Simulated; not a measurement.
**CdAu: a trial structure relaxed**

Aim: relax CdAu from this start, FeSi (B20) type (P2_13, No. 198), and see where it ends.

Computed with an electronic-structure code (DFT PBE, scalar-relativistic, plane waves, PAW, unless a step's input says otherwise).

## Step 1: The system as given

The structure is cubic, space group P2_13 (No. 198). Conventional cell: a = 5.262 Å, b = 5.262 Å, c = 5.262 Å, α = 90.00°, β = 90.00°, γ = 90.00°. Cd (site symmetry 3) has 7 Au at 2.64 to 2.96 Å as nearest neighbours. Around Au (site symmetry 3) lie 7 Cd at 2.64 to 2.96 Å.

Structure file:

```cif
data_structure
_symmetry_space_group_name_H-M 'P 1'
_symmetry_Int_Tables_number 1
_cell_length_a 5.2620
_cell_length_b 5.2620
_cell_length_c 5.2620
_cell_angle_alpha 90.000
_cell_angle_beta 90.000
_cell_angle_gamma 90.000
_cell_volume 145.70
loop_
_atom_site_label
_atom_site_type_symbol
_atom_site_fract_x
_atom_site_fract_y
_atom_site_fract_z
_atom_site_occupancy
Cd1 Cd 0.13400 0.13400 0.13400 1
Cd2 Cd 0.36600 0.86600 0.63400 1
Cd3 Cd 0.63400 0.36600 0.86600 1
Cd4 Cd 0.86600 0.63400 0.36600 1
Au1 Au 0.84450 0.84450 0.84450 1
Au2 Au 0.65550 0.15550 0.34450 1
Au3 Au 0.34450 0.65550 0.15550 1
Au4 Au 0.15550 0.34450 0.65550 1
```

## Step 2: A first look at the start

The input, input.yaml:

```yaml
crystal:
  lattice:
    - [5.2620421616, 0.0, 0.0]
    - [0.0, 5.2620421616, 0.0]
    - [0.0, 0.0, 5.2620421616]
  atoms:
    - { symbol: Cd, position: [0.134, 0.134, 0.134] }
    - { symbol: Cd, position: [0.366, 0.866, 0.634] }
    - { symbol: Cd, position: [0.634, 0.366, 0.866] }
    - { symbol: Cd, position: [0.866, 0.634, 0.366] }
    - { symbol: Au, position: [0.8445, 0.8445, 0.8445] }
    - { symbol: Au, position: [0.6555, 0.1555, 0.3445] }
    - { symbol: Au, position: [0.3445, 0.6555, 0.1555] }
    - { symbol: Au, position: [0.1555, 0.3445, 0.6555] }
basis:
  ecutwfc: 420
kpoints:
  mp_grid: { grid: [4, 4, 4] }
hamiltonian:
  xc: pbe
scf:
  occupations: { method: gaussian, width: 0.1 }
  lower_state_search: "off"
output:
  forces: true
  stress: true
  eigenvalues: true
```

Started as:

```bash
$ dft run input.yaml --threads 1 --pin off --max-ram 2560MiB --backend cpu --events-out ev --progress --plain --runs-dir out
```

Output, cut to the lines that bear on the results:

```text
Warning: RAYON_NUM_THREADS=1 ignored (pool sized by the plan → 1); use --threads N
[...]
Pseudopotentials: kind: paw
Pseudopotential: Cd, paw, valence charge 20, recommended cutoff 420 eV (normal), Cd.paw
Pseudopotential: Au, paw, valence charge 19, recommended cutoff 420 eV (normal), Au.paw
Functional definition: PBE
[...]
Crystal: 8 atoms, lattice volume = 145.701 Å³
Basis set: ecut = 420 eV, 2897 PW (Γ), exchange–correlation on 72×72×72 points (8 copies of the dense FFT grid, shifted against one another)
Bands: 94, of which v1, the nominal top of the filled ones, is band 78 counted from 1 (77 counted from 0)
Symmetry: 12 space group operations
Space group: P213 (ITA 198), of the structure as read, at distance tolerance 5.3e-5 Å
[...]
Entropy (-TS):   -0.008984 eV (-1.123 meV/atom)
Fermi energy:    18.439969 eV
[...]
--- Forces (eV/Å), atoms counted from 1 ---
  atom   1  Cd     0.76223833     0.76223833     0.76223833
  atom   2  Cd    -0.76223833    -0.76223833     0.76223833
  atom   3  Cd     0.76223833    -0.76223833    -0.76223833
  atom   4  Cd    -0.76223833     0.76223833    -0.76223833
  atom   5  Au     0.00993978     0.00993978     0.00993978
  atom   6  Au    -0.00993978    -0.00993978     0.00993978
  atom   7  Au     0.00993978    -0.00993978    -0.00993978
  atom   8  Au    -0.00993978     0.00993978    -0.00993978
[...]
--- Stress (GPa, compression-positive) ---
       12.066696      -0.000000       0.000000
       -0.000000      12.066696      -0.000000
       -0.000000       0.000000      12.066696
  P = ⅓ Tr σ = 12.0667 GPa (120.667 kbar)
--- Band table (eV; the first three rows and the last of 11) ---
[...]
```

It took 9.6 s on 1 thread of Arm Neoverse V2, shared host; peak memory 0.41 GiB.

From the probe: pressure 12.1 GPa, largest force 1.32 eV/Å, gap on this mesh none (metal). With stress or forces this large, a rough relaxation on a coarse mesh goes ahead of the careful one.

(Part 1 of 4 ends here.)
